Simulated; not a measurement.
# BClF2H3P: reaction (ligand exchange)

Aim: the minimum-energy path and barrier of the reaction (ligand exchange). The ends are relaxed first, then joined by a nudged elastic band. Meant to form: B1–P5, H8–Cl2; to break: B1–Cl2, H8–P5. The start is a guess near the saddle point, from which both ends are pulled out.

Method: RKS PBE-D4/def2-SVP.

### 1 Starting point

Bond lengths: B1–Cl2 2.210 Å, B1–F3 1.320 Å, B1–F4 1.320 Å, B1–P5 2.210 Å, P5–H6 1.420 Å, P5–H7 1.420 Å, Cl2–H8 1.342 Å, P5–H8 1.397 Å. Angles: B1–Cl2–H8 73.8°, Cl2–B1–F3 120.0°, Cl2–B1–F4 120.0°, Cl2–B1–P5 71.6°, F3–B1–F4 120.0°, F3–B1–P5 97.0°, F4–B1–P5 101.2°, B1–P5–H6 109.5°, B1–P5–H7 109.5°, B1–P5–H8 73.0°, H6–P5–H7 109.4°, H6–P5–H8 144.9°, H7–P5–H8 101.9°, Cl2–H8–P5 141.6°.

Coordinates:

```xyz
8

B     0.0000    0.0000    0.0000
Cl    0.0000    0.0000    2.2100
F     1.1431    0.0000   -0.6600
F    -1.1431    0.0000   -0.6600
P     0.0924   -2.0952    0.6969
H    -0.6759   -2.9172   -0.1694
H     1.4420   -2.5368    0.6936
H     0.0567   -1.2871    1.8353
```

### 2 A restrained relaxation towards end A

Springs on the bonds that form and break draw the guess towards this end; the thresholds are loose.

Contents of input.yaml:

```yaml
crystal:
  periodic: [false, false, false]
  atoms:
    - { symbol: B, position_ang: [0.0, 0.0, 0.0] }
    - { symbol: Cl, position_ang: [0.0, 0.0, 2.21] }
    - { symbol: F, position_ang: [1.1431, 0.0, -0.66] }
    - { symbol: F, position_ang: [-1.1431, 0.0, -0.66] }
    - { symbol: P, position_ang: [0.0924, -2.0952, 0.6969] }
    - { symbol: H, position_ang: [-0.6759, -2.9172, -0.1694] }
    - { symbol: H, position_ang: [1.442, -2.5368, 0.6936] }
    - { symbol: H, position_ang: [0.0567, -1.2871, 1.8353] }
basis:
  gaussian: { orbitals: def2-SVP }
hamiltonian:
  xc: pbe
  dispersion: d4
relax:
  f_tol: 0.15
  max_steps: 25
  restrain:
    - { distance: [0, 4], at: 3.11, k: 30.0 }
    - { distance: [7, 1], at: 2.57, k: 30.0 }
    - { distance: [0, 1], at: 1.86, k: 30.0 }
    - { distance: [7, 4], at: 1.42, k: 30.0 }
```

Started as:

```console
$ dft run input.yaml --threads 2 --pin off --max-ram 3072MiB --backend cpu --events-out ev --progress --plain --runs-dir out
```

The program printed:

```text
Warning: RAYON_NUM_THREADS=2 ignored (pool sized by the plan → 2); use --threads N
The last accepted step is kept in <dir> (removed where the run ends without a failure and the disk answers)
Engine: dft, aarch64-unknown-linux-gnu
Functional definition: PBE
  parameter kappa = 0.804
  parameter beta = 0.06672455060314922
  exchange = pbe_x(kappa = kappa, mu = beta*pi^2/3)
  correlation = pbe_c(beta = beta)
1026 factors; their error is unknown
mean field evaluation 1: about -27940.2201 eV, gradient 3.8e1 eV
mean field evaluation 2: about -27933.9020 eV, gradient 7.4e1 eV
mean field evaluation 4: about -27942.7526 eV, gradient 2.7e0 eV
mean field evaluation 8: about -27942.7376 eV, gradient 6.8e-2 eV
mean field evaluation 16: about -27942.7376 eV, gradient 5.9e-5 eV
mean field -27942.73757782 eV, -1026.8766657171 hartree, gradient 5.9e-5 eV, S^2 0.000000; 0 other end points of the search recorded, 0 dependent functions left out
the calculation of the forces begins
reference -27942.73760650 eV, -1026.8766667710 hartree; 29, 29 occupied and 64, 64 virtual orbitals, 1026 factors
relax step   1: F+E_penalty+E_count = -27942.93387524 eV  Δ(F+E_penalty+E_count) = +0.000e0 eV  max|allowed force component| = 7.632e0 eV/Å  E_restraint = 36.62563427 eV  max|allowed force component, restraints' pulls added| = 4.298e1 eV/Å  Δτ_max = 0.0000 Å  (26 SCF iters, accepted)
  distance B 0 - P 4 = 2.2100 Å
  distance H 7 - Cl 1 = 1.3417 Å
  distance B 0 - Cl 1 = 2.2100 Å
  distance H 7 - P 4 = 1.3965 Å
these checks for a lower state are left out or cut short: starts, cluster_reference, orbital_swaps, neighbouring_geometries, increment
1026 factors; their error is unknown
mean field -27943.61212349 eV, -1026.9088046775 hartree, gradient 7.9e-5 eV, S^2 0.000000; 0 other end points of the search recorded, 0 dependent functions left out
the calculation of the forces begins
reference -27943.61215332 eV, -1026.9088057740 hartree; 29, 29 occupied and 64, 64 virtual orbitals, 1026 factors
relax step   2: F+E_penalty+E_count = -27943.80225092 eV  Δ(F+E_penalty+E_count) = -8.684e-1 eV  max|allowed force component| = 4.432e0 eV/Å  E_restraint = 19.96011260 eV  max|allowed force component, restraints' pulls added| = 2.938e1 eV/Å  Δτ_max = 0.1949 Å  (29 SCF iters, accepted)
  distance B 0 - P 4 = 2.4649 Å
  distance H 7 - Cl 1 = 1.6627 Å
  distance B 0 - Cl 1 = 2.1602 Å
  distance H 7 - P 4 = 1.3863 Å
these checks for a lower state are left out or cut short: starts, cluster_reference, orbital_swaps, neighbouring_geometries, increment
1026 factors; their error is unknown
mean field -27943.94539472 eV, -1026.9210521694 hartree, gradient 5.9e-5 eV, S^2 0.000000; 0 other end points of the search recorded, 0 dependent functions left out
the calculation of the forces begins
reference -27943.94542543 eV, -1026.9210532979 hartree; 29, 29 occupied and 64, 64 virtual orbitals, 1026 factors
relax step   3: F+E_penalty+E_count = -27944.13338763 eV  Δ(F+E_penalty+E_count) = -3.311e-1 eV  max|allowed force component| = 3.290e0 eV/Å  E_restraint = 8.42673451 eV  max|allowed force component, restraints' pulls added| = 1.829e1 eV/Å  Δτ_max = 0.1949 Å  (29 SCF iters, accepted)
  distance B 0 - P 4 = 2.6830 Å
  distance H 7 - Cl 1 = 1.9933 Å
  distance B 0 - Cl 1 = 2.0676 Å
  distance H 7 - P 4 = 1.3587 Å
these checks for a lower state are left out or cut short: starts, cluster_reference, orbital_swaps, neighbouring_geometries, increment
1026 factors; their error is unknown
mean field evaluation 32: about -27944.4455 eV, gradient 3.8e-2 eV
mean field -27944.44549746 eV, -1026.9394306063 hartree, gradient 5.5e-5 eV, S^2 0.000000; 0 other end points of the search recorded, 0 dependent functions left out
the calculation of the forces begins
reference -27944.44552853 eV, -1026.9394317480 hartree; 29, 29 occupied and 64, 64 virtual orbitals, 1026 factors
relax step   4: F+E_penalty+E_count = -27944.63106998 eV  Δ(F+E_penalty+E_count) = -4.977e-1 eV  max|allowed force component| = 2.688e0 eV/Å  E_restraint = 2.04431168 eV  max|allowed force component, restraints' pulls added| = 8.800e0 eV/Å  Δτ_max = 0.1926 Å  (29 SCF iters, accepted)
  distance B 0 - P 4 = 2.8907 Å
  distance H 7 - Cl 1 = 2.2927 Å
  distance B 0 - Cl 1 = 1.9506 Å
  distance H 7 - P 4 = 1.3644 Å
these checks for a lower state are left out or cut short: starts, cluster_reference, orbital_swaps, neighbouring_geometries, increment
1026 factors; their error is unknown
mean field -27945.42539784 eV, -1026.9754412809 hartree, gradient 6.0e-5 eV, S^2 0.000000; 0 other end points of the search recorded, 0 dependent functions left out
the calculation of the forces begins
reference -27945.42542925 eV, -1026.9754424353 hartree; 29, 29 occupied and 64, 64 virtual orbitals, 1026 factors
relax step   5: F+E_penalty+E_count = -27945.60388589 eV  Δ(F+E_penalty+E_count) = -9.728e-1 eV  max|allowed force component| = 1.808e0 eV/Å  E_restraint = 0.04364401 eV  max|allowed force component, restraints' pulls added| = 2.937e0 eV/Å  Δτ_max = 0.1963 Å  (30 SCF iters, accepted)
  distance B 0 - P 4 = 3.0756 Å
  distance H 7 - Cl 1 = 2.5352 Å
  distance B 0 - Cl 1 = 1.8385 Å
  distance H 7 - P 4 = 1.4129 Å
these checks for a lower state are left out or cut short: starts, cluster_reference, orbital_swaps, neighbouring_geometries, increment
1026 factors; their error is unknown
mean field -27946.24056072 eV, -1027.0053979641 hartree, gradient 5.0e-5 eV, S^2 0.000000; 0 other end points of the search recorded, 0 dependent functions left out
the calculation of the forces begins
reference -27946.24059123 eV, -1027.0053990854 hartree; 29, 29 occupied and 64, 64 virtual orbitals, 1026 factors
relax step   6: F+E_penalty+E_count = -27946.41518494 eV  Δ(F+E_penalty+E_count) = -8.113e-1 eV  max|allowed force component| = 1.654e0 eV/Å  E_restraint = 0.05219777 eV  max|allowed force component, restraints' pulls added| = 2.168e0 eV/Å  Δτ_max = 0.1947 Å  (30 SCF iters, accepted)
  distance B 0 - P 4 = 3.1273 Å
  distance H 7 - Cl 1 = 2.5935 Å
  distance B 0 - Cl 1 = 1.8113 Å
  distance H 7 - P 4 = 1.4360 Å
these checks for a lower state are left out or cut short: starts, cluster_reference, orbital_swaps, neighbouring_geometries, increment
1026 factors; their error is unknown
mean field -27946.63480994 eV, -1027.0198863559 hartree, gradient 1.2e-5 eV, S^2 0.000000; 0 other end points of the search recorded, 0 dependent functions left out
the calculation of the forces begins
reference -27946.63483956 eV, -1027.0198874443 hartree; 29, 29 occupied and 64, 64 virtual orbitals, 1026 factors
relax step   7: F+E_penalty+E_count = -27946.81219378 eV  Δ(F+E_penalty+E_count) = -3.970e-1 eV  max|allowed force component| = 1.109e0 eV/Å  E_restraint = 0.05431115 eV  max|allowed force component, restraints' pulls added| = 1.076e0 eV/Å  Δτ_max = 0.1860 Å  (29 SCF iters, accepted)
  distance B 0 - P 4 = 3.1522 Å
  distance H 7 - Cl 1 = 2.5728 Å
  distance B 0 - Cl 1 = 1.8180 Å
  distance H 7 - P 4 = 1.4282 Å
these checks for a lower state are left out or cut short: starts, cluster_reference, orbital_swaps, neighbouring_geometries, increment
1026 factors; their error is unknown
mean field -27946.71687308 eV, -1027.0229021205 hartree, gradient 6.3e-5 eV, S^2 0.000000; 0 other end points of the search recorded, 0 dependent functions left out
the calculation of the forces begins
reference -27946.71690243 eV, -1027.0229031993 hartree; 29, 29 occupied and 64, 64 virtual orbitals, 1026 factors
relax step   8: F+E_penalty+E_count = -27946.89799684 eV  Δ(F+E_penalty+E_count) = -8.580e-2 eV  max|allowed force component| = 1.219e0 eV/Å  E_restraint = 0.02290832 eV  max|allowed force component, restraints' pulls added| = 5.595e-1 eV/Å  Δτ_max = 0.1998 Å  (31 SCF iters, accepted)
  distance B 0 - P 4 = 3.1338 Å
  distance H 7 - Cl 1 = 2.5736 Å
  distance B 0 - Cl 1 = 1.8296 Å
  distance H 7 - P 4 = 1.4250 Å
these checks for a lower state are left out or cut short: starts, cluster_reference, orbital_swaps, neighbouring_geometries, increment
1026 factors; their error is unknown
mean field evaluation 64: about -27946.7216 eV, gradient 6.0e-5 eV
mean field -27946.72161667 eV, -1027.0230764444 hartree, gradient 6.0e-5 eV, S^2 0.000000; 0 other end points of the search recorded, 0 dependent functions left out
the calculation of the forces begins
reference -27946.72164602 eV, -1027.0230775228 hartree; 29, 29 occupied and 64, 64 virtual orbitals, 1026 factors
relax step   9: F+E_penalty+E_count = -27946.90264333 eV  Δ(F+E_penalty+E_count) = -4.646e-3 eV  max|allowed force component| = 1.188e0 eV/Å  E_restraint = 0.02270357 eV  max|allowed force component, restraints' pulls added| = 4.913e-1 eV/Å  Δτ_max = 0.0186 Å  (26 SCF iters, accepted)
  distance B 0 - P 4 = 3.1323 Å
  distance H 7 - Cl 1 = 2.5735 Å
  distance B 0 - Cl 1 = 1.8287 Å
  distance H 7 - P 4 = 1.4251 Å
these checks for a lower state are left out or cut short: starts, cluster_reference, orbital_swaps, neighbouring_geometries, increment
1026 factors; their error is unknown
mean field -27946.72581770 eV, -1027.0232308293 hartree, gradient 5.9e-5 eV, S^2 0.000000; 0 other end points of the search recorded, 0 dependent functions left out
the calculation of the forces begins
reference -27946.72584700 eV, -1027.0232319062 hartree; 29, 29 occupied and 64, 64 virtual orbitals, 1026 factors
relax step  10: F+E_penalty+E_count = -27946.90685626 eV  Δ(F+E_penalty+E_count) = -4.213e-3 eV  max|allowed force component| = 1.158e0 eV/Å  E_restraint = 0.02248086 eV  max|allowed force component, restraints' pulls added| = 4.305e-1 eV/Å  Δτ_max = 0.0202 Å  (26 SCF iters, accepted)
  distance B 0 - P 4 = 3.1309 Å
  distance H 7 - Cl 1 = 2.5727 Å
  distance B 0 - Cl 1 = 1.8279 Å
  distance H 7 - P 4 = 1.4249 Å
these checks for a lower state are left out or cut short: starts, cluster_reference, orbital_swaps, neighbouring_geometries, increment
1026 factors; their error is unknown
mean field -27946.74556649 eV, -1027.0239565838 hartree, gradient 6.1e-5 eV, S^2 0.000000; 0 other end points of the search recorded, 0 dependent functions left out
the calculation of the forces begins
reference -27946.74559574 eV, -1027.0239576589 hartree; 29, 29 occupied and 64, 64 virtual orbitals, 1026 factors
relax step  11: F+E_penalty+E_count = -27946.92560358 eV  Δ(F+E_penalty+E_count) = -1.875e-2 eV  max|allowed force component| = 1.106e0 eV/Å  E_restraint = 0.02847899 eV  max|allowed force component, restraints' pulls added| = 6.117e-1 eV/Å  Δτ_max = 0.1945 Å  (31 SCF iters, accepted)
  distance B 0 - P 4 = 3.1229 Å
  distance H 7 - Cl 1 = 2.5859 Å
  distance B 0 - Cl 1 = 1.8272 Å
  distance H 7 - P 4 = 1.4400 Å
these checks for a lower state are left out or cut short: starts, cluster_reference, orbital_swaps, neighbouring_geometries, increment
1026 factors; their error is unknown
mean field -27946.75586195 eV, -1027.0243349353 hartree, gradient 8.6e-6 eV, S^2 0.000000; 0 other end points of the search recorded, 0 dependent functions left out
the calculation of the forces begins
reference -27946.75589140 eV, -1027.0243360174 hartree; 29, 29 occupied and 64, 64 virtual orbitals, 1026 factors
relax step  12: F+E_penalty+E_count = -27946.93471959 eV  Δ(F+E_penalty+E_count) = -9.116e-3 eV  max|allowed force component| = 1.012e0 eV/Å  E_restraint = 0.02209965 eV  max|allowed force component, restraints' pulls added| = 1.177e-1 eV/Å  Δτ_max = 0.1373 Å  (30 SCF iters, accepted)
  distance B 0 - P 4 = 3.1241 Å
  distance H 7 - Cl 1 = 2.5752 Å
  distance B 0 - Cl 1 = 1.8254 Å
  distance H 7 - P 4 = 1.4272 Å
1026 factors; their error is unknown
mean field evaluation 96: about -27946.7559 eV, gradient 1.2e-3 eV
mean field -27946.75586195 eV, -1027.0243349353 hartree, gradient 8.6e-6 eV, S^2 0.000000; 1 other end points of the search recorded, 0 dependent functions left out
the calculation of the forces begins
reference -27946.75589140 eV, -1027.0243360174 hartree; 29, 29 occupied and 64, 64 virtual orbitals, 1026 factors
Total energy: -27946.93474904 eV, -1027.0309089144 hartree
Atom 0 at    -0.008511     0.093454     0.174494 Å, force    -0.025539     0.841198     0.840951 eV/Å
Atom 1 at     0.038165     0.901629     1.810593 Å, force    -0.023579    -0.411689    -1.011915 eV/Å
Atom 2 at     1.115416    -0.053536    -0.510299 Å, force    -0.092320    -0.000767     0.057005 eV/Å
Atom 3 at    -1.180887    -0.136388    -0.398700 Å, force     0.117707     0.014254     0.034239 eV/Å
Atom 4 at     0.185156    -2.914569     0.995496 Å, force     0.052398    -0.630917     0.038495 eV/Å
Atom 5 at    -0.573671    -2.598612    -0.179800 Å, force    -0.029990     0.015895    -0.024745 eV/Å
Atom 6 at     1.420661    -2.463725     0.423909 Å, force     0.041709     0.023555    -0.020598 eV/Å
Atom 7 at    -0.081129    -1.664554     1.630706 Å, force    -0.040385     0.148471     0.086569 eV/Å
Dipole moment:     0.030658    -0.013898    -0.071782 e Å
```

Run time: 36 s. Hardware: 2 threads of Arm Neoverse N1, shared host; peak memory 0.15 GiB.

Step by step:

```
step  energy from step 1 (eV)  largest force component (eV/Å)
   1                   0.0000                          7.6319
   2                  -0.8684                          4.4321
   3                  -1.1995                          3.2904
   4                  -1.6972                          2.6880
   5                  -2.6700                          1.8082
   6                  -3.4813                          1.6542
   7                  -3.8783                          1.1093
   8                  -3.9641                          1.2187
   9                  -3.9688                          1.1876
  10                  -3.9730                          1.1576
  11                  -3.9917                          1.1061
  12                  -4.0008                          1.0119
```

Step 1 is the start. Energies and forces in the table leave out the springs, which the log lists apart; the run stops on the force with the springs' pull added.

After: Bond lengths: B1–Cl2 1.825 Å, B1–F3 1.324 Å, B1–F4 1.325 Å, P5–H6 1.434 Å, P5–H7 1.434 Å, P5–H8 1.427 Å. Angles: Cl2–B1–F3 119.4°, Cl2–B1–F4 119.2°, F3–B1–F4 120.5°, H6–P5–H7 93.4°, H6–P5–H8 94.2°, H7–P5–H8 93.6°.

Pairs that crossed the distance rule for bonds on the way: moved apart B1–P5, Cl2–H8.

### 3 Relaxing end A

It starts where the restrained run ended.

Contents of input.yaml:

```yaml
crystal:
  periodic: [false, false, false]
  atoms:
    - { symbol: B, position_ang: [-0.008511, 0.093454, 0.174494] }
    - { symbol: Cl, position_ang: [0.038165, 0.901629, 1.810593] }
    - { symbol: F, position_ang: [1.115416, -0.053536, -0.510299] }
    - { symbol: F, position_ang: [-1.180887, -0.136388, -0.3987] }
    - { symbol: P, position_ang: [0.185156, -2.914569, 0.995496] }
    - { symbol: H, position_ang: [-0.573671, -2.598612, -0.1798] }
    - { symbol: H, position_ang: [1.420661, -2.463725, 0.423909] }
    - { symbol: H, position_ang: [-0.081129, -1.664554, 1.630706] }
basis:
  gaussian: { orbitals: def2-SVP }
hamiltonian:
  xc: pbe
  dispersion: d4
relax:
  f_tol: 0.03
  max_steps: 50
output:
  orbitals: {}
```

Started as:

```console
$ dft run input.yaml --threads 2 --pin off --max-ram 3072MiB --backend cpu --events-out ev --progress --plain --runs-dir out
```

The program printed, cut to the lines that bear on the results:

```text
Warning: RAYON_NUM_THREADS=2 ignored (pool sized by the plan → 2); use --threads N
[...]
[... 1 set-up line as earlier in the session ...]
[...]
1026 factors; their error is unknown
[...]
mean field -27946.75586020 eV, -1027.0243348708 hartree, gradient 7.1e-5 eV, S^2 0.000000; 0 other end points of the search recorded, 0 dependent functions left out
[...]
reference -27946.75588978 eV, -1027.0243359577 hartree; 29, 29 occupied and 64, 64 virtual orbitals, 1026 factors
[...]
Atom 3 at    -1.075512     0.036263    -0.607323 Å, force     0.000005    -0.000480    -0.002447 eV/Å
Atom 4 at     0.262133    -3.189085     0.969766 Å, force    -0.000497     0.004240    -0.002119 eV/Å
Atom 5 at    -0.736302    -2.665805     0.072728 Å, force     0.001026    -0.000749     0.003300 eV/Å
Atom 6 at     1.322004    -2.472765     0.307328 Å, force    -0.002984     0.000163    -0.000360 eV/Å
Atom 7 at     0.054161    -2.124473     1.918177 Å, force     0.001496    -0.002713     0.000155 eV/Å
Dipole moment:    -0.009399     0.129608     0.002334 e Å
```

Run time: 37 s. Hardware: 2 threads of Arm Neoverse N1, shared host; peak memory 0.14 GiB.

Step by step:

```
step  energy from step 1 (eV)  largest force component (eV/Å)
   1                   0.0000                          1.0117
   2                  -0.0540                          0.9554
   3                  -0.0903                          0.7682
   4                  -0.1247                          0.6033
   5                  -0.1339                          0.3541
   6                  -0.1494                          0.0916
   7                  -0.1526                          0.0624
   8                  -0.1545                          0.0245
   9                  -0.1550                          0.1878
  10                  -0.1562                          0.0426
  11                  -0.1564                          0.0369
 12x                  -0.1558                          0.0869
  13                  -0.1567                          0.0042
```

Step 1 is the start. 1 step was tried and not accepted (12; marked x where the table lists them).

After: Bond lengths: B1–Cl2 1.755 Å, B1–F3 1.324 Å, B1–F4 1.324 Å, P5–H6 1.441 Å, P5–H7 1.441 Å, P5–H8 1.441 Å. Angles: Cl2–B1–F3 120.4°, Cl2–B1–F4 120.4°, F3–B1–F4 119.2°, H6–P5–H7 92.5°, H6–P5–H8 92.4°, H7–P5–H8 92.4°.

(Part 1 of 4 ends here.)
